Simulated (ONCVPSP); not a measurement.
# An ONCV potential for At, from input to tests

Do these settings give a usable potential? It is generated, then checked for transferability, scattering, ghosts and hardness.

The numbers are computed with ONCVPSP 4.0.1.1 (patched build) (PBE, scalar-relativistic, spin-unpolarised reference atom).

**1. The atom and the settings**

The settings as typed:

```
element                 : astatine (At, Z = 85)
type                    : optimised norm-conserving Vanderbilt (ONCV)
frozen core             : [Kr] 4d10 4f14
valence charge          : 25
reference configuration : 5s2 5p6 5d10 6s2 6p5
partial waves           : 5s+6s: rc 1.40 bohr, ncon 4, nbas 8, qcut 7.3 1/bohr, 3 projectors, debl 2.5 Ha; 5p+6p: rc 1.20 bohr, ncon 4, nbas 9, qcut 14.2 1/bohr, 2 projectors; 5d: rc 1.30 bohr, ncon 4, nbas 8, qcut 12.4 1/bohr, 2 projectors, debl 3.4 Ha
local potential         : polynomial inside 1.10 bohr (lpopt 5, dvloc0 4 Ha)
core correction         : Teter function, fcfact 3.5, rcfact 1.8
```

The nodes and maxima of the atom's own shells, from an earlier all-electron run, set the scale for the radii.

All-electron outer shells of the reference configuration (PBE, scalar-relativistic, ld1.x):

| shell | level (eV) | outermost node (bohr) | outermost maximum (bohr) |
| --- | --- | --- | --- |
| 4d | -488.69 | 0.18 | 0.37 |
| 4f | -194.49 | – | 0.33 |
| 5s | -186.52 | 0.43 | 0.74 |
| 5p | -116.83 | 0.46 | 0.82 |
| 5d | -39.62 | 0.49 | 0.97 |
| 6s | -19.37 | 0.93 | 1.70 |
| 6p | -6.67 | 1.07 | 2.19 |

**2. The generation run**

Contents of At.dat:

```
# ATOM AND REFERENCE CONFIGURATION
# atsym  z   nc   nv     iexc    psfile
  At 85.00   10    5        4      upf
#
#   n    l    f
    1    0    2.00
    2    0    2.00
    2    1    6.00
    3    0    2.00
    3    1    6.00
    3    2   10.00
    4    0    2.00
    4    1    6.00
    4    2   10.00
    4    3   14.00
    5    0    2.00
    5    1    6.00
    5    2   10.00
    6    0    2.00
    6    1    5.00
#
# PSEUDOPOTENTIAL AND OPTIMIZATION
# lmax
    2
#
#   l,   rc,      ep,       ncon, nbas, qcut
    0    1.40    0.00    4    8    7.30
    1    1.20    0.00    4    9   14.20
    2    1.30    0.00    4    8   12.40
#
# LOCAL POTENTIAL
# lloc, lpopt,  rc(5),   dvloc0
    4    5    1.10    4.00
#
# VANDERBILT-KLEINMAN-BYLANDER PROJECTORs
# l, nproj, debl
    0    3    2.50
    1    2    3.90
    2    2    3.40
#
# MODEL CORE CHARGE
# icmod, fcfact, rcfact
    3    3.50    1.80
#
# LOG DERIVATIVE ANALYSIS
# epsh1, epsh2, depsh
   -8.00    5.00    0.04
#
# OUTPUT GRID
# rlmax, drl
    6.00    0.01
#
# TEST CONFIGURATIONS
# ncnf
    4
# nvcnf
#   n    l    f
    5
    5    0    2.00
    5    1    6.00
    5    2   10.00
    6    0    2.00
    6    1    4.00
#
    5
    5    0    2.00
    5    1    6.00
    5    2   10.00
    6    0    2.00
    6    1    3.00
#
    5
    5    0    2.00
    5    1    6.00
    5    2   10.00
    6    0    2.00
    6    1    2.00
#
    5
    5    0    2.00
    5    1    5.00
    5    2   10.00
    6    0    2.00
    6    1    5.00
#
```

The run is started by

```sh
$ oncvpsp.x < At.dat > At.out
```

What the program wrote to At.out (without the consistency checks and plot data):

```text
ONCVPSP  (Optimized Norm-Conservinng Vanderbilt PSeudopotential)
scalar-relativistic version 4.0.1.1, modified

#   n    l    f        energy (Ha)
    1    0    2.00    -3.5259078E+03
    2    0    2.00    -6.3919968E+02
    2    1    6.00    -5.4342919E+02
    3    0    2.00    -1.5595694E+02
    3    1    6.00    -1.2879705E+02
    3    2   10.00    -1.0241923E+02
    4    0    2.00    -3.6733021E+01
    4    1    6.00    -2.7841904E+01
    4    2   10.00    -1.7958940E+01
    4    3   14.00    -7.1474261E+00
    5    0    2.00    -6.8546712E+00
    5    1    6.00    -4.2933708E+00
    5    2   10.00    -1.4561450E+00
    6    0    2.00    -7.1198927E-01
    6    1    5.00    -2.4501323E-01

Reference configufation results
  iterations    24
  all-electron total energy (Ha)   -2.28679255D+04

Begin loop to  construct optimized pseudo wave functions
and semi-local pseudopoentials for all angular momenta

   Wellstate for l =  0  n =  8
     eigenvalue =   1.7880
     asymptotic potential =   2.2880
     half-point radius =  4.0181

Calculating optimized projector #   1

 for l=   0

    Fraction of norm inside rc  0.982076
    Optimizing pswf for qcut=   7.31 a_B^-1,  ecut=  26.71 Ha
    Residual kinetic energy error=  2.19D-04 Ha

    Energy error per electron        Cutoff
         Ha          eV             Ha
         0.01000     0.27211       15.02
         0.00100     0.02721       22.68
         0.00010     0.00272       50.95
         0.00001     0.00027       93.94

Calculating optimized projector #   2

 for l=   0

    Fraction of norm inside rc  0.174185
    Optimizing pswf for qcut=   7.31 a_B^-1,  ecut=  26.71 Ha
    Residual kinetic energy error=  8.85D-04 Ha

    Energy error per electron        Cutoff
         Ha          eV             Ha
         0.01000     0.27211       18.15
         0.00100     0.02721       26.38
         0.00010     0.00272       94.34
         0.00001     0.00027      121.20

Calculating optimized projector #   3

 for l=   0

    Fraction of norm inside rc  0.060462
    Optimizing pswf for qcut=   7.31 a_B^-1,  ecut=  26.71 Ha
    Residual kinetic energy error=  7.39D-04 Ha

    Energy error per electron        Cutoff
         Ha          eV             Ha
         0.01000     0.27211       15.73
         0.00100     0.02721       25.67
         0.00010     0.00272       46.03
         0.00001     0.00027      101.71

Calculating optimized projector #   1

 for l=   1

    Fraction of norm inside rc  0.855210
    Optimizing pswf for qcut=  14.19 a_B^-1,  ecut= 100.62 Ha
    Residual kinetic energy error=  2.00D-08 Ha

    Energy error per electron        Cutoff
         Ha          eV             Ha
         0.01000     0.27211       49.47
         0.00100     0.02721       61.90
         0.00010     0.00272       72.62
         0.00001     0.00027       80.73

Calculating optimized projector #   2

 for l=   1

    Fraction of norm inside rc  0.043653
    Optimizing pswf for qcut=  14.19 a_B^-1,  ecut= 100.62 Ha
    Residual kinetic energy error=  3.30D-09 Ha

    Energy error per electron        Cutoff
         Ha          eV             Ha
         0.01000     0.27211       38.45
         0.00100     0.02721       54.55
         0.00010     0.00272       66.89
         0.00001     0.00027       77.27

   Wellstate for l =  2  n =  7
     eigenvalue =   1.9439
     asymptotic potential =   2.4439
     half-point radius =  3.5454

Calculating optimized projector #   1

 for l=   2

    Fraction of norm inside rc  0.716164
    Optimizing pswf for qcut=  12.41 a_B^-1,  ecut=  76.94 Ha
    Residual kinetic energy error=  5.96D-08 Ha

    Energy error per electron        Cutoff
         Ha          eV             Ha
         0.01000     0.27211       23.52
         0.00100     0.02721       30.31
         0.00010     0.00272       52.43
         0.00001     0.00027       62.02

Calculating optimized projector #   2

 for l=   2

    Fraction of norm inside rc  0.052752
    Optimizing pswf for qcut=  12.41 a_B^-1,  ecut=  76.94 Ha
    Residual kinetic energy error=  5.14D-08 Ha

    Energy error per electron        Cutoff
         Ha          eV             Ha
         0.01000     0.27211       21.24
         0.00100     0.02721       27.38
         0.00010     0.00272       48.05
         0.00001     0.00027       60.74

Construct Vanderbilt / Kleinmman-Bylander projectors

B matrix Hermiticity error, ll=   0
   1   2    2.0124E-03
   1   3    1.6341E-03
   2   3   -2.3074E-04

  Orthonormal projector coefficients  3.8261E+01  1.0087E+01  2.1902E+00

B matrix Hermiticity error, ll=   1
   1   2    8.7768E-04

  Orthonormal projector coefficients  1.6752E+01 -5.9905E-01

B matrix Hermiticity error, ll=   2
   1   2   -6.0013E-04

  Orthonormal projector coefficients  4.8581E+00  3.2900E-01

Model core correction analysis
  based on d2Exc/dn_idn_j

d2excae - all-electron derivatives

   -3.280161D-02   -2.841359D-02   -1.862270D-02   -2.826373D-03
   -1.653847D-03
   -2.841364D-02   -2.783980D-02   -2.159758D-02   -3.622175D-03
   -1.632662D-03
   -1.862276D-02   -2.159760D-02   -2.197479D-02   -8.455240D-03
   -3.429357D-03
   -2.826342D-03   -3.622068D-03   -8.455002D-03   -2.203760D-02
   -1.627075D-02
   -1.653862D-03   -1.632648D-03   -3.429259D-03   -1.627055D-02
   -1.898332D-02

d2excps - pseudofunction derivatives with no core correction

   -6.844836D-02   -3.246257D-02   -2.052932D-02   -8.610093D-03
   -2.326785D-03
   -3.246358D-02   -3.402643D-02   -2.485438D-02   -3.999481D-03
   -2.229080D-03
   -2.052994D-02   -2.485452D-02   -2.346294D-02   -8.746872D-03
   -3.758695D-03
   -8.615896D-03   -3.999394D-03   -8.746629D-03   -2.291879D-02
   -1.632184D-02
   -2.326990D-03   -2.229093D-03   -3.758598D-03   -1.632164D-02
   -1.904177D-02

rms 2nd derivative error    7.596071E-03

rmatch, rhocmatch    0.6607   40.3099

Teter function model core charge with specified parameters

d2excps - pseudofunction derivatives with core correction

   -2.659286D-02   -1.949303D-02   -1.322257D-02   -3.154329D-03
   -1.319093D-03
   -1.949302D-02   -2.181540D-02   -1.727011D-02   -3.224124D-03
   -1.507157D-03
   -1.322256D-02   -1.727010D-02   -1.793419D-02   -8.141699D-03
   -3.412184D-03
   -3.154308D-03   -3.224046D-03   -8.141523D-03   -2.168797D-02
   -1.611773D-02
   -1.319093D-03   -1.507142D-03   -3.412097D-03   -1.611745D-02
   -1.891418D-02

rms 2nd derivative error    3.726976E-03

Pseudoatom total energy -265.722687

Diagnostic tests using Vanderbilt-Kleinman-Bylander pseudopotentials
  1 or more projectors used as specified by nproj input data

   l    rcore       rmatch      e in        delta e   norm test  slope test

   0   1.4040131   1.4466420  -6.8546712   0.0000179   1.0004161   1.0003753
   0   1.4040131   1.4466420  -0.7119893   0.0000113   1.0000914   1.0000643
   0   1.4040131   1.4466420   1.7880107   0.0000809   1.0004401   1.0004401

   1   1.2017764   1.2382649  -4.2933708  -0.0001426   1.0003662   1.0003655
   1   1.2017764   1.2382649  -0.2450132   0.0000094   1.0000073   1.0001166

   2   1.3067587   1.3464347  -1.4561450  -0.0000020   1.0002162   1.0002584
   2   1.3067587   1.3464347   1.9438550   0.0000984   1.0006152   1.0006152

 Testing for bound ghosts
   n   l    E NL Schr. Eq   E Basis Diag.   E Cutoff

   1   0       -6.854653       -6.854653    178.68
   2   0       -0.711978       -0.698292    178.68

   2   1       -4.293513       -4.293507    274.47
   3   1       -0.245004       -0.070260    274.47

   3   2       -1.456147       -1.455808    202.00

 Testing for highly-localized positive-energy ghosts
       l    <radius>/rc     E Basis Diag.   E Cutoff

       0        0.462316       21.966717    178.68  WARNING - GHOST(+)

Test configuration 0

   n   l     f        eae           eps        diff
   1   0  2.0000-3525.90782463
   2   0  2.0000 -639.19967715
   2   1  6.0000 -543.42919393
   3   0  2.0000 -155.95694327
   3   1  6.0000 -128.79705106
   3   2 10.0000 -102.41922973
   4   0  2.0000  -36.73302083
   4   1  6.0000  -27.84190442
   4   2 10.0000  -17.95893962
   4   3 14.0000   -7.14742611
   5   0  2.0000   -6.85467115   -6.85465325    1.79D-05
   5   1  6.0000   -4.29337083   -4.29351347   -1.43D-04
   5   2 10.0000   -1.45614503   -1.45614704   -2.01D-06
   6   0  2.0000   -0.71198927   -0.71197795    1.13D-05
   6   1  5.0000   -0.24501323   -0.24500386    9.37D-06

    Total energies and differences
      AE_ref= -2.28679255D+04  AE_tst= -2.28679255D+04  dif=  0.00D+00
      PS_ref= -2.65722687D+02  PS_tst= -2.65722687D+02  dif=  0.00D+00
      PSP excitation error=  0.00D+00

Test configuration 1

   n   l     f        eae           eps        diff
   1   0  2.0000-3526.24160314
   2   0  2.0000 -639.53243997
   2   1  6.0000 -543.76203801
   3   0  2.0000 -156.28927507
   3   1  6.0000 -129.12938795
   3   2 10.0000 -102.75155250
   4   0  2.0000  -37.06503413
   4   1  6.0000  -28.17387823
   4   2 10.0000  -18.29086013
   4   3 14.0000   -7.47928681
   5   0  2.0000   -7.18556104   -7.18549927    6.18D-05
   5   1  6.0000   -4.62401793   -4.62411470   -9.68D-05
   5   2 10.0000   -1.78542572   -1.78536225    6.35D-05
   6   0  2.0000   -1.02410214   -1.02408158    2.06D-05
   6   1  4.0000   -0.53167626   -0.53167806   -1.80D-06

    Total energies and differences
      AE_ref= -2.28679255D+04  AE_tst= -2.28675402D+04  dif=  3.85D-01
      PS_ref= -2.65722687D+02  PS_tst= -2.65337200D+02  dif=  3.85D-01
      PSP excitation error= -1.83D-04

Test configuration 2

   n   l     f        eae           eps        diff
   1   0  2.0000-3526.62044434
   2   0  2.0000 -639.90940114
   2   1  6.0000 -544.13914219
   3   0  2.0000 -156.66541261
   3   1  6.0000 -129.50553268
   3   2 10.0000 -103.12767897
   4   0  2.0000  -37.44053112
   4   1  6.0000  -28.54929243
   4   2 10.0000  -18.66616850
   4   3 14.0000   -7.85447894
   5   0  2.0000   -7.55881277   -7.55889656   -8.38D-05
   5   1  6.0000   -4.99670700   -4.99675077   -4.38D-05
   5   2 10.0000   -2.15545768   -2.15529551    1.62D-04
   6   0  2.0000   -1.36852971   -1.36854998   -2.03D-05
   6   1  3.0000   -0.84792183   -0.84796625   -4.44D-05

    Total energies and differences
      AE_ref= -2.28679255D+04  AE_tst= -2.28668529D+04  dif=  1.07D+00
      PS_ref= -2.65722687D+02  PS_tst= -2.64649518D+02  dif=  1.07D+00
      PSP excitation error= -5.50D-04

Test configuration 3

   n   l     f        eae           eps        diff
   1   0  2.0000-3527.03698057
   2   0  2.0000 -640.32310188
   2   1  6.0000 -544.55305339
   3   0  2.0000 -157.07784334
   3   1  6.0000 -129.91797240
   3   2 10.0000 -103.54009837
   4   0  2.0000  -37.85194815
   4   1  6.0000  -28.96057619
   4   2 10.0000  -19.07728653
   4   3 14.0000   -8.26541695
   5   0  2.0000   -7.96669666   -7.96719693   -5.00D-04
   5   1  6.0000   -5.40363414   -5.40364278   -8.63D-06
   5   2 10.0000   -2.55825680   -2.55798515    2.72D-04
   6   0  2.0000   -1.73768693   -1.73784996   -1.63D-04
   6   1  2.0000   -1.18711468   -1.18727064   -1.56D-04

    Total energies and differences
      AE_ref= -2.28679255D+04  AE_tst= -2.28658376D+04  dif=  2.09D+00
      PS_ref= -2.65722687D+02  PS_tst= -2.63633620D+02  dif=  2.09D+00
      PSP excitation error= -1.16D-03

Test configuration 4

   n   l     f        eae           eps        diff
   1   0  2.0000-3526.64363410
   2   0  2.0000 -639.90735340
   2   1  6.0000 -544.13881808
   3   0  2.0000 -156.65193493
   3   1  6.0000 -129.49213052
   3   2 10.0000 -103.11415377
   4   0  2.0000  -37.41852917
   4   1  6.0000  -28.52609574
   4   2 10.0000  -18.64131927
   4   3 14.0000   -7.82690255
   5   0  2.0000   -7.47743766   -7.48811725   -1.07D-02
   5   1  5.0000   -4.88985541   -4.89296376   -3.11D-03
   5   2 10.0000   -2.00023587   -2.00225274   -2.02D-03
   6   0  2.0000   -1.11026891   -1.11038360   -1.15D-04
   6   1  5.0000   -0.58119705   -0.58111687    8.02D-05

    Total energies and differences
      AE_ref= -2.28679255D+04  AE_tst= -2.28633447D+04  dif=  4.58D+00
      PS_ref= -2.65722687D+02  PS_tst= -2.61134834D+02  dif=  4.59D+00
      PSP excitation error= -7.01D-03
```

Run time: 6.2 s. Hardware: 1 thread of Neoverse-V1, shared host.

All-electron and pseudo partial waves u(r) = r·R(r), from the program's wave files:

| r (bohr) | 5d AE | 5d PS |
| --- | --- | --- |
| 0.070 | 0.3344 | 0.0019 |
| 0.140 | 0.2324 | 0.0145 |
| 0.210 | -0.2474 | 0.0470 |
| 0.280 | -0.5376 | 0.1059 |
| 0.350 | -0.5241 | 0.1933 |
| 0.420 | -0.3043 | 0.3070 |
| 0.490 | 0.0009 | 0.4404 |
| 0.560 | 0.3091 | 0.5832 |
| 0.630 | 0.5762 | 0.7235 |
| 0.700 | 0.7848 | 0.8497 |
| 0.770 | 0.9325 | 0.9520 |
| 0.840 | 1.0246 | 1.0242 |
| 0.910 | 1.0704 | 1.0644 |
| 0.980 | 1.0794 | 1.0742 |
| 1.050 | 1.0610 | 1.0581 |
| 1.120 | 1.0230 | 1.0218 |
| 1.190 | 0.9719 | 0.9715 |
| 1.260 | 0.9128 | 0.9126 |
| 1.330 | 0.8494 | 0.8492 |
| 1.400 | 0.7845 | 0.7843 |
| 1.470 | 0.7203 | 0.7201 |
| 1.540 | 0.6581 | 0.6579 |
| 1.610 | 0.5988 | 0.5987 |
| 1.680 | 0.5430 | 0.5429 |
| 1.750 | 0.4910 | 0.4910 |
| 1.820 | 0.4430 | 0.4429 |

Densities times 4π (e/bohr³); a dash where the program caps the true core:

| r (bohr) | pseudo valence | true core | model core |
| --- | --- | --- | --- |
| 0.070 | 16.13 | – | 139.5 |
| 0.210 | 16.12 | – | 127.8 |
| 0.350 | 20.33 | – | 107.1 |
| 0.490 | 30.35 | – | 81.74 |
| 0.630 | 38.16 | 56.45 | 56.61 |
| 0.770 | 36.2 | 12.31 | 35.28 |
| 0.910 | 27.07 | 2.793 | 19.55 |
| 1.050 | 17.39 | 0.6704 | 9.475 |
| 1.190 | 10.48 | 0.1695 | 3.904 |
| 1.330 | 6.366 | 0.04454 | 1.301 |
| 1.470 | 4.07 | 0.01213 | 0.3203 |
| 1.610 | 2.769 | 0.003372 | 0.0445 |
| 1.750 | 1.991 | 0.0009572 | 0.0006749 |

**3. The configuration tests of the same run**

Excitation and ionisation energies from 5s2 5p6 5d10 6s2 6p5, with the error of the potential.

```csv
valence configuration,charge,ΔE all-electron (eV),error AE − PS (meV)
5s2 5p6 5d10 6s2 6p4,+1,10.485,-5.0
5s2 5p6 5d10 6s2 6p3,+2,29.187,-15
5s2 5p6 5d10 6s2 6p2,+3,56.815,-32
5s2 5p5 5d10 6s2 6p5,+1,124.651,-191
```

**4. Logarithmic derivatives**

Taken from the files of the generation run. The phase is arctan(r·R′/R) of the radial function R, unwrapped, with energies in Ha. A pole is an energy at which the radial function vanishes at the test radius. The pseudo phase is shifted by a multiple of π to meet the all-electron one at the reference energy. Levels narrower than the energy grid can be missing from the poles. The last column is the largest difference on the grid between −0.5 and +0.5 Ha.

| channel | radius (bohr) | reference (Ha) | poles AE | poles PS | window around the reference with phases within 0.05 rad (Ha) | largest difference near zero (rad) |
| --- | --- | --- | --- | --- | --- | --- |
| s | 1.42 | -0.71 | -6.53 | -6.53 | the whole range | 0.000 |
| p | 1.22 | -0.25 | -2.35 | -2.35 | the whole range | 0.000 |
| d | 1.32 | -1.46 | 0.78 | 0.78 | the whole range | 0.000 |

Phases (rad) along the scan:

| E (Ha) | p AE | p PS | d AE | d PS |
| --- | --- | --- | --- | --- |
| -7.96 | 1.036 | 1.035 | 1.284 | 1.284 |
| -7.24 | 0.868 | 0.868 | 1.257 | 1.257 |
| -6.52 | 0.511 | 0.510 | 1.220 | 1.220 |
| -5.80 | -0.237 | -0.237 | 1.169 | 1.169 |
| -5.08 | -0.938 | -0.938 | 1.091 | 1.091 |
| -4.36 | -1.263 | -1.263 | 0.960 | 0.959 |
| -3.64 | -1.422 | -1.422 | 0.696 | 0.696 |
| -2.92 | -1.517 | -1.517 | 0.097 | 0.096 |
| -2.20 | -1.583 | -1.583 | -0.728 | -0.728 |
| -1.48 | -1.635 | -1.635 | -1.170 | -1.170 |
| -0.76 | -1.681 | -1.681 | -1.372 | -1.372 |
| -0.04 | -1.726 | -1.726 | -1.486 | -1.486 |
| 0.68 | -1.772 | -1.772 | -1.562 | -1.562 |
| 1.40 | -1.826 | -1.826 | -1.622 | -1.622 |
| 2.12 | -1.894 | -1.894 | -1.676 | -1.676 |
| 2.84 | -1.986 | -1.986 | -1.730 | -1.730 |
| 3.56 | -2.124 | -2.125 | -1.793 | -1.793 |
| 4.28 | -2.355 | -2.358 | -1.875 | -1.875 |
| 5.00 | -2.764 | -2.771 | -1.996 | -1.997 |

**5. Convergence and ghost test**

From the same output: the cutoffs (Ha) at which the residual kinetic energy of the hardest occupied pseudo-wave falls to 1 and 0.1 mHa per electron are 62 Ha and 94 Ha.

The program's own ghost test: no bound ghost flagged; GHOST(+) flagged for s at 597.7 eV.

Cutoff (Ha) at which the first wave of each channel reaches a given error (Ha per electron):

| error | s | p | d |
| --- | --- | --- | --- |
| 1.0e-02 | 15.0 | 49.5 | 23.5 |
| 3.2e-03 | 19.6 | 56.3 | 26.4 |
| 1.0e-03 | 22.7 | 61.9 | 30.3 |
| 3.2e-04 | 25.8 | 67.3 | 45.6 |
| 1.0e-04 | 50.9 | 72.6 | 52.4 |
| 3.2e-05 | 84.5 | 76.9 | 57.5 |
| 1.0e-05 | 93.9 | 80.7 | 62.0 |

**6. Results**

```
                                                quantity                               value
  cutoffs for 1 and 0.1 mHa per electron, occupied waves                     62 Ha and 94 Ha
                                            bound ghosts                          none found
                                          GHOST(+) flags                         s at 598 eV
                            largest test error (AE − PS)  -191 meV, for 5s2 5p5 5d10 6s2 6p5
largest phase difference near zero energy, channels read                           0.000 rad
 rms error of d²Exc/dn², without and with the model core                   7.60 and 3.73 mHa
```

What this shows: By total energies transferability is fair for so large an energy: the largest error is 191 meV on 124.7 eV, for 5s2 5p5 5d10 6s2 6p5. That test lies far up in energy; among those under 40 eV, nearer to bonding, the largest error is 15 meV. By its cutoff, 62 Ha for the looser tolerance, it is hard. The program's ghost test flags no bound state. Near zero energy the phases of the channels with partial waves agree within 0.001 rad. The program also flags highly localised states, GHOST(+) (s). These are tests on the free atom; a crystal test is still owed.
